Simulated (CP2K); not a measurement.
# BSiH4BrO (SMILES [SiH3]OBBr) at PM6

Aim: the energy difference between two shapes of BSiH4BrO at PM6, from 2 runs. 

The calculation is run with CP2K 2026.2.

2 further runs of the same task are left out: 1 that didn't finish, 1 set aside as unsound or not needed.

## 1. The molecule

The species is BSiH4BrO (8 atoms), meant as a singlet with charge 0. SMILES: `[SiH3]OBBr`. The shape is that of a GFN2-xTB optimisation. This is one conformer, not always the lowest.

Bond lengths: Si1–O2 1.635 Å, O2–B3 1.300 Å, B3–Br4 1.892 Å, Si1–H5 1.462 Å, Si1–H6 1.459 Å, Si1–H7 1.459 Å, B3–H8 1.176 Å. Angles: Si1–O2–B3 153.0°, O2–B3–Br4 120.5°, O2–Si1–H5 110.6°, O2–Si1–H6 102.2°, O2–Si1–H7 101.7°, O2–B3–H8 121.5°, Br4–B3–H8 118.0°, H5–Si1–H6 112.6°, H5–Si1–H7 112.7°, H6–Si1–H7 115.8°.

## 2. A single-point energy at PM6

gas.inp reads:

```
&GLOBAL
    PROJECT gas
    RUN_TYPE ENERGY
    PRINT_LEVEL MEDIUM
&END GLOBAL
&FORCE_EVAL
    METHOD QUICKSTEP
    &DFT
        CHARGE 0
        MULTIPLICITY 1
        &QS
            METHOD PM6
            EPS_DEFAULT 1.0E-10
            &SE
                &COULOMB
                    CUTOFF [angstrom] 50
                    RC_RANGE [angstrom] 0
                &END COULOMB
                &EXCHANGE
                    CUTOFF [angstrom] 50
                    RC_RANGE [angstrom] 0
                &END EXCHANGE
            &END SE
        &END QS
        &POISSON
            PERIODIC NONE
            POISSON_SOLVER ANALYTIC
        &END POISSON
        &SCF
            SCF_GUESS ATOMIC
            EPS_SCF 1.0E-06
            MAX_SCF 150
            &DIAGONALIZATION
                ALGORITHM STANDARD
            &END DIAGONALIZATION
            &MIXING
                METHOD DIRECT_P_MIXING
                ALPHA 0.4
            &END MIXING
        &END SCF
        &PRINT
            &MOMENTS
                PERIODIC F
                REFERENCE COM
                MAX_MOMENT 1
            &END MOMENTS
            &MO ON
                ENERGIES T
                OCCUPATION_NUMBERS T
                NDIGITS 6
                &EACH
                    QS_SCF 0
                &END EACH
                ADD_LAST NUMERIC
            &END MO
            &HIRSHFELD OFF
            &END HIRSHFELD
        &END PRINT
    &END DFT
    &SUBSYS
        &CELL
            ABC [angstrom] 18.4 20.6 19.3
            PERIODIC NONE
        &END CELL
        &COORD
            Si     0.315050     1.236260    -0.282010
            O     -0.149890    -0.123780     0.497940
            B     -0.414820    -1.395790     0.552380
            Br    -0.237600    -2.480060    -0.987600
            H      0.455360     0.984200    -1.715490
            H      1.588700     1.541590     0.361260
            H     -0.784180     2.145060     0.024930
            H     -0.772630    -1.907480     1.548570
        &END COORD
        &TOPOLOGY
            &CENTER_COORDINATES
            &END CENTER_COORDINATES
        &END TOPOLOGY
    &END SUBSYS
&END FORCE_EVAL
```

Launch:

```bash
OMP_NUM_THREADS=1 cp2k.psmp -i gas.inp > gas.out 2>&1
```

The program printed:

```text
CP2K| version string:                                       CP2K version 2026.2
[...]
 GLOBAL| Method name                                                        CP2K
[...]
 GLOBAL| Run type                                                         ENERGY
[...]
                             - Atoms:                                          8
[...]
                             - Spherical basis functions:                     30
[...]
 Number of electrons:                                                         24
[...]
     1 P_Mix/Diag. 0.40E+00    0.0     0.76099744       -21.3575558232 -2.14E+01
[...]
    17 DIIS/Diag.  0.14E-06    0.0     0.00000040       -25.9105093399 -3.02E-12
  *** SCF run converged in    17 steps ***
  Core-core repulsion energy [eV]:                           1141.27321448532825
  Core Hamiltonian energy [eV]:                             -1114.34764337641900
  Two-electron integral energy [eV]:                        -1463.97277335421404
  Electronic energy [eV]:                                   -1846.33403005352625
  Total energy [eV]:                                         -705.06081556819788
  Atomic reference energy [eV]:                               700.40535592071194
  Heat of formation [kcal/mol]:                              -107.35745838623794
[...]
 SE_DIPOLE| Moment [Debye]         -0.12797273      -1.61376366      -0.70763292
 SE_DIPOLE| Derivative [a.u.]       0.00000000       0.00000000       0.00000000
 ENERGY| Total FORCE_EVAL ( QS ) energy [hartree]            -25.910509339947478
[...]
```

It took 1.6 s on 1 thread of Intel Xeon Platinum 8259CL at 2.50GHz (Skylake/Cascade Lake), shared host; peak memory 0.19 GiB.

## 3. The distorted shape at the same level

gas.inp reads:

```
&GLOBAL
  PROJECT gas
  RUN_TYPE ENERGY
  PRINT_LEVEL MEDIUM
&END GLOBAL

&FORCE_EVAL
  METHOD QUICKSTEP
  &DFT
    CHARGE 0
    MULTIPLICITY 1
    ! Quickstep
    &QS
      METHOD PM6
      EPS_DEFAULT 1.0E-10
      &SE
        &COULOMB
          CUTOFF [angstrom] 50
          RC_RANGE [angstrom] 0
        &END COULOMB
        &EXCHANGE
          CUTOFF [angstrom] 50
          RC_RANGE [angstrom] 0
        &END EXCHANGE
      &END SE
    &END QS
    ! cluster boundary conditions
    &POISSON
      PERIODIC NONE
      POISSON_SOLVER ANALYTIC
    &END POISSON
    ! self-consistent field
    &SCF
      SCF_GUESS ATOMIC
      EPS_SCF 1.0E-06
      MAX_SCF 150
      &DIAGONALIZATION
        ALGORITHM STANDARD
      &END DIAGONALIZATION
      &MIXING
        METHOD DIRECT_P_MIXING
        ALPHA 0.4
      &END MIXING
    &END SCF
    &PRINT
      &MOMENTS
        PERIODIC F
        REFERENCE COM
        MAX_MOMENT 1
      &END MOMENTS
      &MO ON
        ENERGIES T
        OCCUPATION_NUMBERS T
        NDIGITS 6
        &EACH
          QS_SCF 0
        &END EACH
        ADD_LAST NUMERIC
      &END MO
      &HIRSHFELD OFF
      &END HIRSHFELD
    &END PRINT
  &END DFT
  &SUBSYS
    &CELL
      ABC [angstrom] 18.4 20.6 19.2
      PERIODIC NONE
    &END CELL
    &COORD
      Si     0.442132     1.262365    -0.239532
      O     -0.087714    -0.188520     0.536616
      B     -0.360772    -1.343251     0.562207
      Br    -0.321642    -2.506830    -0.958804
      H      0.520287     1.014630    -1.686931
      H      1.623301     1.505750     0.381882
      H     -0.710956     2.140400     0.037081
      H     -0.758818    -1.843521     1.546308
    &END COORD
    &TOPOLOGY
      &CENTER_COORDINATES
      &END CENTER_COORDINATES
    &END TOPOLOGY
  &END SUBSYS
&END FORCE_EVAL
```

Launch:

```bash
OMP_NUM_THREADS=1 cp2k.psmp -i gas.inp > gas.out 2>&1
```

The program printed:

```text
CP2K| version string:                                       CP2K version 2026.2
[...]
 GLOBAL| Method name                                                        CP2K
[...]
 GLOBAL| Run type                                                         ENERGY
[...]
                             - Atoms:                                          8
[...]
                             - Spherical basis functions:                     30
[...]
 Number of electrons:                                                         24
[...]
     1 P_Mix/Diag. 0.40E+00    0.0     0.75296586       -21.2713404831 -2.13E+01
[...]
    17 DIIS/Diag.  0.97E-07    0.0     0.00000031       -25.8862578626 -4.68E-12
  *** SCF run converged in    17 steps ***
  Core-core repulsion energy [eV]:                           1145.73282260371866
  Core Hamiltonian energy [eV]:                             -1115.13030875029426
  Two-electron integral energy [eV]:                        -1470.00682632651888
  Electronic energy [eV]:                                   -1850.13372191355393
  Total energy [eV]:                                         -704.40089930983493
  Atomic reference energy [eV]:                               700.40535592071194
  Heat of formation [kcal/mol]:                               -92.13942673948959
[...]
 SE_DIPOLE| Moment [Debye]         -0.89730620      -3.57909912      -0.84888759
 SE_DIPOLE| Derivative [a.u.]       0.00000000       0.00000000       0.00000000
 ENERGY| Total FORCE_EVAL ( QS ) energy [hartree]            -25.886257862630423
[...]
```

Wall time 1.5 s (1 thread of Intel Xeon Platinum 8259CL at 2.50GHz (Skylake/Cascade Lake), shared host); peak memory 0.19 GiB.

## 4. Outcome

Level: PM6.

| quantity | value |
| --- | --- |
| first shape: total energy | -25.91051 Eh |
| first shape: dipole moment | 1.77 D |
| first shape: HOMO energy | -10.39 eV |
| first shape: heat of formation | -107.4 kcal/mol |
| distorted shape: total energy | -25.88626 Eh |
| distorted shape: dipole moment | 3.79 D |
| distorted shape: HOMO energy | -9.88 eV |
| distorted shape: heat of formation | -92.1 kcal/mol |
| energy change with the atoms displaced | 0.660 eV |

**Reading.** With the atoms displaced the energy rises by 0.66 eV (63.7 kJ/mol). The first shape isn't relaxed at this level, so the change isn't measured from a minimum.
